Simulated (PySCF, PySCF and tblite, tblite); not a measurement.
# 3-ethoxypropionic acid (C₅H₁₀O₃): a path driven as rotation about a bond, and NMR exchange

Aim: the barrier and rate of rotation about a bond in 3-ethoxypropionic acid (C₅H₁₀O₃) (`CCOCCC(=O)O`), and what it does to NMR lines.

Computed with tblite 0.8.0 (tight binding) and PySCF 2.14.0 (DFT, with response routines of our own); each step states its level. Atoms count from 0 throughout.

### Step 1. The starting structure

18 atoms, charge 0, multiplicity 1; geometry from: force field or distance geometry start.

Bonds of the start (Å): C0–C1 1.50, C0–H10 1.11, C0–H8 1.09, C0–H9 1.09, C1–H11 1.11, C1–H12 1.09, C1–O2 1.44, C3–C4 1.51, C3–H13 1.09, C3–H14 1.11, C4–C5 1.49, C4–H15 1.09, C4–H16 1.09, C5–O6 1.22, C5–O7 1.36, O2–C3 1.42, O7–H17 0.97.

### Step 2. GFN2-xTB relaxation, start minimum

The job: settings as JSON, then the geometry in Å.

```
{"job": {"xc": "GFN2-xTB", "basis": "xTB", "kind": "relax"}, "charge": 0, "multiplicity": 1}
C     -2.693700     0.532800    -0.494200
C     -2.054600    -0.777600    -0.125200
O     -0.682800    -0.841300    -0.546400
C      0.205600    -0.131300     0.305300
C      1.616400    -0.323600    -0.211800
C      2.604900     0.386600     0.647900
O      2.382500     1.036100     1.655300
O      3.877900     0.250600     0.203100
H     -2.568100     0.734600    -1.560400
H     -2.257400     1.371700     0.053500
H     -3.774600     0.513600    -0.265300
H     -2.124400    -0.972000     0.963600
H     -2.583200    -1.594400    -0.613100
H     -0.046800     0.924700     0.338100
H      0.124500    -0.535000     1.331900
H      1.681100     0.075600    -1.226100
H      1.867600    -1.384900    -0.250600
H      4.416400     0.740200     0.841300
```

Launch:

```console
$ OMP_NUM_THREADS=1 python ens_run.py task.json out
```

The driver reads the study from task.json and runs its stages one after another.

What it wrote:

```text
step      E/eV     max force
  0    -762.03169    1.370
  1    -762.07070    1.550
  2    -762.08795    0.510
  3    -762.09509    0.294
  4    -762.10557    0.200
  5    -762.11012    0.176
  6    -762.11251    0.106
  7    -762.11416    0.073
  8    -762.11518    0.078
  9    -762.11562    0.043
 10    -762.11587    0.036
 11    -762.11611    0.035
 12    -762.11634    0.041
 13    -762.11654    0.049
 14    -762.11672    0.044
 15    -762.11688    0.031
 16    -762.11701    0.028
 17    -762.11714    0.030
 18    -762.11730    0.034
 19    -762.11749    0.035
 20    -762.11770    0.035
 21    -762.11790    0.033
 22    -762.11810    0.034
 23    -762.11833    0.040
 24    -762.11856    0.038
 25    -762.11875    0.030
 26    -762.11888    0.031
 27    -762.11899    0.027
 28    -762.11913    0.033
 29    -762.11930    0.032
 30    -762.11946    0.030
 31    -762.11959    0.033
 32    -762.11970    0.030
 33    -762.11979    0.023
 34    -762.11987    0.019
 35    -762.11992    0.020
 36    -762.11997    0.015
 37    -762.12001    0.013
 38    -762.12005    0.018
 39    -762.12009    0.021
 40    -762.12014    0.022
 41    -762.12018    0.016
 42    -762.12024    0.018
 43    -762.12030    0.022
 44    -762.12036    0.019
 45    -762.12042    0.017
 46    -762.12048    0.017
 47    -762.12055    0.020
 48    -762.12064    0.025
 49    -762.12075    0.030
 50    -762.12088    0.027
 51    -762.12101    0.034
 52    -762.12117    0.034
 53    -762.12135    0.035
 54    -762.12149    0.031
 55    -762.12158    0.023
 56    -762.12163    0.015
 57    -762.12166    0.015
 58    -762.12170    0.015
 59    -762.12174    0.017
 60    -762.12179    0.017
 61    -762.12185    0.022
 62    -762.12193    0.028
 63    -762.12205    0.026
 64    -762.12216    0.021
 65    -762.12225    0.021
 66    -762.12230    0.026
 67    -762.12236    0.025
 68    -762.12243    0.021
 69    -762.12257    0.030
 70    -762.12268    0.023
 71    -762.12276    0.031
 72    -762.12285    0.034
 73    -762.12299    0.032
 74    -762.12319    0.034
 75    -762.12333    0.029
 76    -762.12344    0.026
 77    -762.12354    0.020
 78    -762.12364    0.028
 79    -762.12371    0.021
 80    -762.12374    0.012
 81    -762.12375    0.011
 82    -762.12376    0.009
 83    -762.12378    0.010
 84    -762.12379    0.009
 85    -762.12380    0.007
 86    -762.12381    0.007
 87    -762.12381    0.007
 88    -762.12382    0.009
 89    -762.12383    0.010
 90    -762.12385    0.010
 91    -762.12386    0.009
 92    -762.12388    0.011
 93    -762.12390    0.018
 94    -762.12395    0.028
 95    -762.12402    0.033
 96    -762.12409    0.025
 97    -762.12413    0.013
 98    -762.12416    0.011
 99    -762.12418    0.014
100    -762.12421    0.017
101    -762.12423    0.012
102    -762.12425    0.007
103    -762.12426    0.005
104    -762.12426    0.004
105    -762.12426    0.003
```

Gain 0.093 eV; displacement 0.17 Å root mean square.

### Step 3. Relaxed scan, rotation

The job: settings as JSON, then the geometry in Å.

```
{"job": {"xc": "GFN2-xTB", "basis": "xTB", "coordinate": [["t", [4, 5, 7, 17], 0.5], ["t", [6, 5, 7, 17], 0.5]], "kind": "drive"}, "charge": 0, "multiplicity": 1}
C     -2.740273     0.529916    -0.392719
C     -2.023495    -0.803544    -0.190147
O     -0.672098    -0.798862    -0.592404
C      0.184951    -0.040282     0.230449
C      1.621969    -0.355997    -0.169610
C      2.615989     0.409788     0.659933
O      2.355435     1.155364     1.564616
O      3.874036     0.163759     0.271266
H     -2.608511     0.868854    -1.417244
H     -2.352262     1.289144     0.281766
H     -3.801369     0.403344    -0.196538
H     -2.097936    -1.108046     0.865430
H     -2.490672    -1.572805    -0.810758
H      0.002095     1.036317     0.112447
H      0.026515    -0.296502     1.288547
H      1.778387    -0.114126    -1.222089
H      1.817217    -1.423783    -0.053726
H      4.501262     0.663779     0.817636
```

What it wrote:

```text
point  coordinate     E/eV
  0    -75.500     -762.09201
  1    -61.000     -762.00176
  2    -46.200     -761.87181
  3    -31.100     -761.73198
  4    -15.700     -761.61460
  5     -0.200     -761.55532
  6     15.400     -761.56409
  7     30.800     -761.62711
  8     45.800     -761.71271
  9     60.700     -761.79341
 10     75.400     -761.84878
 11     90.100     -761.86731
```

The highest point is number 5, 12.4 kcal/mol above the first.

### Step 4. Nudged elastic band, leg 1

The job, as its differences from that of step 3:

```diff
@@ -1,2 +1,2 @@
-{"job": {"xc": "GFN2-xTB", "basis": "xTB", "coordinate": [["t", [4, 5, 7, 17], 0.5], ["t", [6, 5, 7, 17], 0.5]], "kind": "drive"}, "charge": 0, "multiplicity": 1}
+{"job": {"xc": "GFN2-xTB", "basis": "xTB", "kind": "neb"}, "charge": 0, "multiplicity": 1}
 C     -2.740273     0.529916    -0.392719
```

What it wrote:

```text
image   E - E0 / eV
  0       0.0000
  1       0.0803
  2       0.3526
  3       0.5726
  4       0.4503
  5       0.2761
  6       0.2529
```

The highest point is number 3, 13.2 kcal/mol above the first.

### Step 5. Saddle search, leg 1

The job: settings as JSON, then the geometry in Å.

```
{"job": {"xc": "GFN2-xTB", "basis": "xTB", "kind": "saddle"}, "charge": 0, "multiplicity": 1}
C     -2.717020     0.495051    -0.467344
C     -1.995275    -0.833098    -0.249703
O     -0.632046    -0.815536    -0.611071
C      0.181474    -0.010624     0.211858
C      1.635363    -0.259560    -0.172284
C      2.584377     0.605970     0.614175
O      2.275406     1.334318     1.507370
O      3.878311     0.533862     0.157609
H     -2.553171     0.844293    -1.483775
H     -2.362034     1.252407     0.227133
H     -3.782732     0.356611    -0.309503
H     -2.098558    -1.143137     0.802010
H     -2.435705    -1.603846    -0.887515
H     -0.047107     1.054833     0.078026
H      0.022714    -0.261943     1.271562
H      1.779411    -0.056437    -1.235566
H      1.889601    -1.310494    -0.010595
H      4.376991    -0.182671     0.557614
```

What it wrote:

```text
step      E/eV     max force
  0    -761.55171   0.0341
  1    -761.55365   0.0663
  2    -761.55264   0.0229
  3    -761.55363   0.0238
  4    -761.55424   0.0433
  5    -761.55442   0.0105
  6    -761.55444   0.0010
lowest wavenumbers (cm-1): -593.5 32.1 47.5 78.3 101.9 140.2
```

Point group C1; 1 imaginary mode, 594i cm⁻¹, carried by H17. Steps downhill from it reached both ends.

### Step 6. Shieldings, start: PBE0/pcSseg-1

The job: settings as JSON, then the geometry in Å.

```
{"job": {"kind": "nmr", "xc": "PBE0", "basis": "pcSseg-1", "pop": false}, "charge": 0, "multiplicity": 1}
C     -2.740273     0.529916    -0.392719
C     -2.023495    -0.803544    -0.190147
O     -0.672098    -0.798862    -0.592404
C      0.184951    -0.040282     0.230449
C      1.621969    -0.355997    -0.169610
C      2.615989     0.409788     0.659933
O      2.355435     1.155364     1.564616
O      3.874036     0.163759     0.271266
H     -2.608511     0.868854    -1.417244
H     -2.352262     1.289144     0.281766
H     -3.801369     0.403344    -0.196538
H     -2.097936    -1.108046     0.865430
H     -2.490672    -1.572805    -0.810758
H      0.002095     1.036317     0.112447
H      0.026515    -0.296502     1.288547
H      1.778387    -0.114126    -1.222089
H      1.817217    -1.423783    -0.053726
H      4.501262     0.663779     0.817636
```

What it wrote:

```text
coarse grid: 14888 points
cycle   1  E = -421.4367407199  dE =  1.152e+00  |g| = 1.036e+00  |ddm| = 3.604e+00
cycle   2  E = -421.0983238508  dE =  3.384e-01  |g| = 1.720e+00  |ddm| = 1.982e+00
cycle   3  E = -421.6201600269  dE = -5.218e-01  |g| = 2.874e-01  |ddm| = 1.374e+00
cycle   4  E = -421.6345808854  dE = -1.442e-02  |g| = 8.796e-02  |ddm| = 2.343e-01
cycle   5  E = -421.6357719009  dE = -1.191e-03  |g| = 2.501e-02  |ddm| = 6.018e-02
cycle   6  E = -421.6359028616  dE = -1.310e-04  |g| = 5.273e-03  |ddm| = 2.070e-02
cycle   7  E = -421.6359077972  dE = -4.936e-06  |g| = 1.662e-03  |ddm| = 4.091e-03
final grid: 143384 points
cycle   8  E = -421.7151893148  dE = -3.267e-05  |g| = 1.536e-02  |ddm| = 2.764e-02
cycle   9  E = -421.7151291430  dE =  6.017e-05  |g| = 2.400e-02  |ddm| = 2.430e-02
cycle  10  E = -421.7152313785  dE = -1.022e-04  |g| = 2.819e-03  |ddm| = 1.570e-02
cycle  11  E = -421.7152328816  dE = -1.503e-06  |g| = 4.847e-04  |ddm| = 1.961e-03
cycle  12  E = -421.7152329182  dE = -3.652e-08  |g| = 1.837e-04  |ddm| = 5.111e-04
cycle  13  E = -421.7152329252  dE = -7.045e-09  |g| = 2.273e-05  |ddm| = 1.681e-04
cycle  14  E = -421.7152329253  dE = -8.004e-11  |g| = 1.072e-05  |ddm| = 2.490e-05
converged SCF energy = -421.7152329253

GIAO shielding tensors (ppm)
atom      isotropic    diamagn.    paramagn.     s11        s22        s33       span
  0 C      171.124     249.331     -78.207    152.288    175.090    185.993     33.705
  1 C      116.199     242.820    -126.621     84.336     97.196    167.064     82.728
  2 O      288.142     399.431    -111.289    253.438    287.074    323.914     70.476
  3 C      118.614     248.317    -129.704     83.377    103.604    168.860     85.483
  4 C      150.736     251.011    -100.274    128.241    144.119    179.849     51.608
  5 C       10.306     251.628    -241.322    -93.177     47.366     76.729    169.906
  6 O     -100.656     404.779    -505.435   -365.162   -212.702    275.895    641.057
  7 O      124.740     386.717    -261.978    -29.788    143.646    260.361    290.150
  8 H       30.595      30.121       0.474     26.994     28.552     36.239      9.245
  9 H       29.972      31.409      -1.437     25.421     30.060     34.435      9.014
 10 H       30.863      27.640       3.223     27.145     27.743     37.699     10.555
 11 H       28.103      30.577      -2.475     23.164     28.515     32.628      9.464
 12 H       27.541      29.284      -1.743     22.079     27.457     33.087     11.007
 13 H       27.591      34.089      -6.497     22.336     29.086     31.351      9.015
 14 H       28.411      33.353      -4.942     24.634     28.528     32.071      7.436
 15 H       28.983      31.256      -2.273     24.724     29.501     32.725      8.000
 16 H       28.965      30.639      -1.674     24.929     29.254     32.713      7.784
 17 H       25.607      27.263      -1.657     19.662     22.887     34.272     14.609
```

It took 27 s on 1 thread of Intel Xeon Platinum 8488C, shared host; peak memory 0.84 GiB.

Key values: HOMO -7.42 eV, LUMO 0.29 eV; dipole 0.37 D.

### Step 7. Shieldings, saddle of leg 1: PBE0/pcSseg-1

The job: settings as JSON, then the geometry in Å.

```
{"job": {"kind": "nmr", "xc": "PBE0", "basis": "pcSseg-1", "pop": false}, "charge": 0, "multiplicity": 1}
C     -2.750488     0.463656    -0.476335
C     -1.980686    -0.830979    -0.224187
O     -0.625636    -0.782308    -0.612710
C      0.190828     0.034007     0.196287
C      1.640467    -0.200904    -0.213762
C      2.607209     0.594539     0.623540
O      2.305099     1.342826     1.502075
O      3.915492     0.432876     0.235074
H     -2.615637     0.779495    -1.507782
H     -2.408788     1.258073     0.182389
H     -3.808297     0.295802    -0.294202
H     -2.054448    -1.105969     0.839467
H     -2.407423    -1.638093    -0.825417
H     -0.055706     1.096514     0.071680
H      0.055397    -0.223243     1.258071
H      1.781981     0.079499    -1.260023
H      1.878434    -1.264639    -0.135758
H      4.332200    -0.331154     0.641593
```

What it wrote:

```text
coarse grid: 14888 points
cycle   1  E = -421.4002351134  dE =  1.149e+00  |g| = 1.068e+00  |ddm| = 3.595e+00
cycle   2  E = -421.0068411588  dE =  3.934e-01  |g| = 1.823e+00  |ddm| = 2.026e+00
cycle   3  E = -421.5987387726  dE = -5.919e-01  |g| = 2.794e-01  |ddm| = 1.406e+00
cycle   4  E = -421.6123990640  dE = -1.366e-02  |g| = 9.139e-02  |ddm| = 2.370e-01
cycle   5  E = -421.6136871959  dE = -1.288e-03  |g| = 2.526e-02  |ddm| = 6.569e-02
cycle   6  E = -421.6138191603  dE = -1.320e-04  |g| = 5.761e-03  |ddm| = 2.118e-02
cycle   7  E = -421.6138249432  dE = -5.783e-06  |g| = 1.804e-03  |ddm| = 4.247e-03
final grid: 143384 points
cycle   8  E = -421.6938348815  dE = -2.728e-05  |g| = 1.605e-02  |ddm| = 2.710e-02
cycle   9  E = -421.6937583821  dE =  7.650e-05  |g| = 2.622e-02  |ddm| = 2.571e-02
cycle  10  E = -421.6938802804  dE = -1.219e-04  |g| = 3.120e-03  |ddm| = 1.671e-02
cycle  11  E = -421.6938821313  dE = -1.851e-06  |g| = 4.424e-04  |ddm| = 2.094e-03
cycle  12  E = -421.6938821612  dE = -2.994e-08  |g| = 1.774e-04  |ddm| = 5.073e-04
cycle  13  E = -421.6938821678  dE = -6.618e-09  |g| = 2.383e-05  |ddm| = 1.681e-04
cycle  14  E = -421.6938821679  dE = -8.515e-11  |g| = 1.161e-05  |ddm| = 2.628e-05
converged SCF energy = -421.6938821679

GIAO shielding tensors (ppm)
atom      isotropic    diamagn.    paramagn.     s11        s22        s33       span
  0 C      171.169     249.340     -78.170    152.137    175.232    186.139     34.002
  1 C      116.378     243.084    -126.707     84.317     97.716    167.100     82.782
  2 O      287.464     399.802    -112.338    253.616    285.216    323.560     69.944
  3 C      118.661     248.871    -130.210     83.665    104.272    168.046     84.382
  4 C      144.687     252.339    -107.652    120.441    134.337    179.283     58.842
  5 C        5.525     251.381    -245.856   -107.859     56.431     68.003    175.862
  6 O     -201.238     404.416    -605.654   -566.005   -321.092    283.382    849.387
  7 O      170.648     389.329    -218.681     64.900    187.774    259.269    194.369
  8 H       30.584      30.112       0.472     26.960     28.562     36.229      9.269
  9 H       29.951      31.415      -1.464     25.398     29.988     34.467      9.069
 10 H       30.847      27.674       3.174     27.128     27.727     37.687     10.560
 11 H       28.120      30.853      -2.734     23.207     28.522     32.631      9.425
 12 H       27.556      29.513      -1.957     22.074     27.505     33.090     11.016
 13 H       27.573      34.273      -6.700     22.501     29.026     31.193      8.691
 14 H       28.476      33.847      -5.371     24.886     28.391     32.151      7.265
 15 H       28.719      31.345      -2.626     24.829     29.251     32.077      7.248
 16 H       29.131      32.160      -3.029     25.400     29.577     32.416      7.015
 17 H       28.412      28.931      -0.518     22.844     24.267     38.126     15.282
```

It took 41 s on 1 thread of Intel Xeon Platinum 8488C, shared host; peak memory 0.85 GiB.

Key values: HOMO -7.48 eV, LUMO -0.34 eV; dipole 2.41 D.

The fields below are evaluated on a grid from the run's orbitals.

Frontier orbitals at PBE0/pcSseg-1, with the share of their density that lies nearest to each atom:

| orbital | energy (eV) | lies on |
| --- | --- | --- |
| HOMO | -7.48 | O2 61 %; H13 8 %; C0 6 % |
| LUMO | -0.34 | C5 45 %; O6 29 %; H17 8 % |

ELF in a plane through or near 9 of the atoms.

Values, 10 rows by 14 columns:
```
0.00 0.00 0.00 0.00 0.00 0.00 0.00 0.00 0.00 0.00 0.00 0.00 0.00 0.00
0.00 0.00 0.00 0.00 0.00 0.00 0.00 0.00 0.00 0.01 0.00 0.00 0.00 0.00
0.00 0.00 0.00 0.00 0.04 0.79 0.01 0.21 0.01 0.97 0.83 0.00 0.00 0.00
0.00 0.00 0.08 0.05 0.17 1.00 0.07 0.86 0.29 1.00 0.96 0.00 0.00 0.00
0.00 0.00 0.80 0.80 0.07 0.72 0.60 0.79 0.85 0.29 0.08 0.10 0.00 0.00
0.00 0.00 0.44 0.69 0.20 0.73 0.57 0.51 0.07 0.73 0.92 1.00 0.05 0.00
0.00 0.00 0.48 0.28 0.72 0.24 0.60 0.99 0.06 0.99 0.63 0.96 0.01 0.00
0.00 0.00 0.00 0.06 0.69 0.56 0.03 0.73 0.13 0.99 0.24 0.02 0.00 0.00
0.00 0.00 0.00 0.02 0.21 0.09 0.00 0.00 0.00 0.14 0.01 0.00 0.00 0.00
0.00 0.00 0.00 0.00 0.00 0.00 0.00 0.00 0.00 0.00 0.00 0.00 0.00 0.00
```
The map spans 13.9 Å across and 8.4 Å up, centred on the molecule. Atoms in the plane (x, y in Å): C1 (2.0, 0.7), O2 (0.7, 0.9), C3 (-0.2, -0.1), C5 (-2.7, -0.6), H9 (2.3, -1.4), H10 (3.8, -0.5), H12 (2.6, 1.6), H16 (-1.8, 1.4), H17 (-4.4, 0.4).

On the surface of density 0.002 e/bohr³ the electrostatic potential runs from -1.59 V near O6 to 2.52 V near H17.

### Step 8. Shieldings, end: PBE0/pcSseg-1

The job: settings as JSON, then the geometry in Å.

```
{"job": {"kind": "nmr", "xc": "PBE0", "basis": "pcSseg-1", "pop": false}, "charge": 0, "multiplicity": 1}
C     -2.711938     0.471579    -0.452205
C     -1.960013    -0.831907    -0.193154
O     -0.591879    -0.787430    -0.534041
C      0.194917     0.039191     0.294492
C      1.661002    -0.247760    -0.015250
C      2.588635     0.627120     0.803090
O      2.229148     1.445162     1.596346
O      3.898668     0.417927     0.572266
H     -2.542591     0.801223    -1.474292
H     -2.384946     1.253534     0.228548
H     -3.776154     0.309181    -0.305892
H     -2.071580    -1.120471     0.863479
H     -2.370298    -1.628194    -0.819651
H     -0.011903     1.101859     0.112087
H     -0.010393    -0.169789     1.354377
H      1.838843    -0.071813    -1.079611
H      1.875877    -1.299858     0.191209
H      4.057280    -0.266742    -0.090805
```

What it wrote:

```text
coarse grid: 14888 points
cycle   1  E = -421.4160430395  dE =  1.163e+00  |g| = 1.057e+00  |ddm| = 3.599e+00
cycle   2  E = -421.0058449480  dE =  4.102e-01  |g| = 1.835e+00  |ddm| = 2.129e+00
cycle   3  E = -421.6097507984  dE = -6.039e-01  |g| = 2.947e-01  |ddm| = 1.518e+00
cycle   4  E = -421.6248571354  dE = -1.511e-02  |g| = 9.429e-02  |ddm| = 2.429e-01
cycle   5  E = -421.6262135083  dE = -1.356e-03  |g| = 2.684e-02  |ddm| = 6.593e-02
cycle   6  E = -421.6263697131  dE = -1.562e-04  |g| = 5.168e-03  |ddm| = 2.209e-02
cycle   7  E = -421.6263747291  dE = -5.016e-06  |g| = 1.393e-03  |ddm| = 3.650e-03
final grid: 143384 points
cycle   8  E = -421.7063097857  dE = -3.039e-05  |g| = 1.554e-02  |ddm| = 2.655e-02
cycle   9  E = -421.7062446645  dE =  6.512e-05  |g| = 2.463e-02  |ddm| = 2.484e-02
cycle  10  E = -421.7063529059  dE = -1.082e-04  |g| = 2.832e-03  |ddm| = 1.607e-02
cycle  11  E = -421.7063544490  dE = -1.543e-06  |g| = 4.776e-04  |ddm| = 1.992e-03
cycle  12  E = -421.7063544834  dE = -3.444e-08  |g| = 1.822e-04  |ddm| = 4.883e-04
cycle  13  E = -421.7063544903  dE = -6.890e-09  |g| = 2.041e-05  |ddm| = 1.608e-04
cycle  14  E = -421.7063544904  dE = -7.287e-11  |g| = 7.329e-06  |ddm| = 2.191e-05
converged SCF energy = -421.7063544904

GIAO shielding tensors (ppm)
atom      isotropic    diamagn.    paramagn.     s11        s22        s33       span
  0 C      171.058     249.587     -78.528    152.478    174.820    185.877     33.399
  1 C      116.285     242.987    -126.703     84.431     97.363    167.060     82.629
  2 O      288.701     400.356    -111.655    253.684    287.469    324.949     71.265
  3 C      118.369     248.064    -129.695     83.879    102.692    168.537     84.657
  4 C      148.315     255.377    -107.062    119.935    143.799    181.212     61.277
  5 C       14.830     253.309    -238.479    -87.096     56.065     75.521    162.617
  6 O     -113.767     404.286    -518.053   -446.620   -200.777    306.098    752.718
  7 O      116.400     387.164    -270.764    -62.778    171.582    240.396    303.175
  8 H       30.593      30.382       0.211     26.999     28.568     36.213      9.213
  9 H       29.955      31.452      -1.496     25.419     30.004     34.442      9.023
 10 H       30.837      27.760       3.077     27.116     27.704     37.692     10.576
 11 H       28.087      30.771      -2.683     23.083     28.510     32.669      9.586
 12 H       27.570      29.620      -2.050     22.111     27.492     33.109     10.998
 13 H       27.527      34.325      -6.798     22.293     28.969     31.320      9.028
 14 H       28.407      33.632      -5.225     24.746     28.536     31.940      7.194
 15 H       29.264      33.707      -4.443     25.365     29.915     32.511      7.145
 16 H       29.248      33.079      -3.831     25.485     29.700     32.558      7.074
 17 H       25.630      30.770      -5.140     21.425     24.952     30.512      9.087
```

It took 32 s on 1 thread of Intel Xeon Platinum 8488C, shared host; peak memory 0.85 GiB.

In short: HOMO -7.52 eV, LUMO 0.27 eV; dipole 3.25 D.

(Continued in part 2 of 2.)
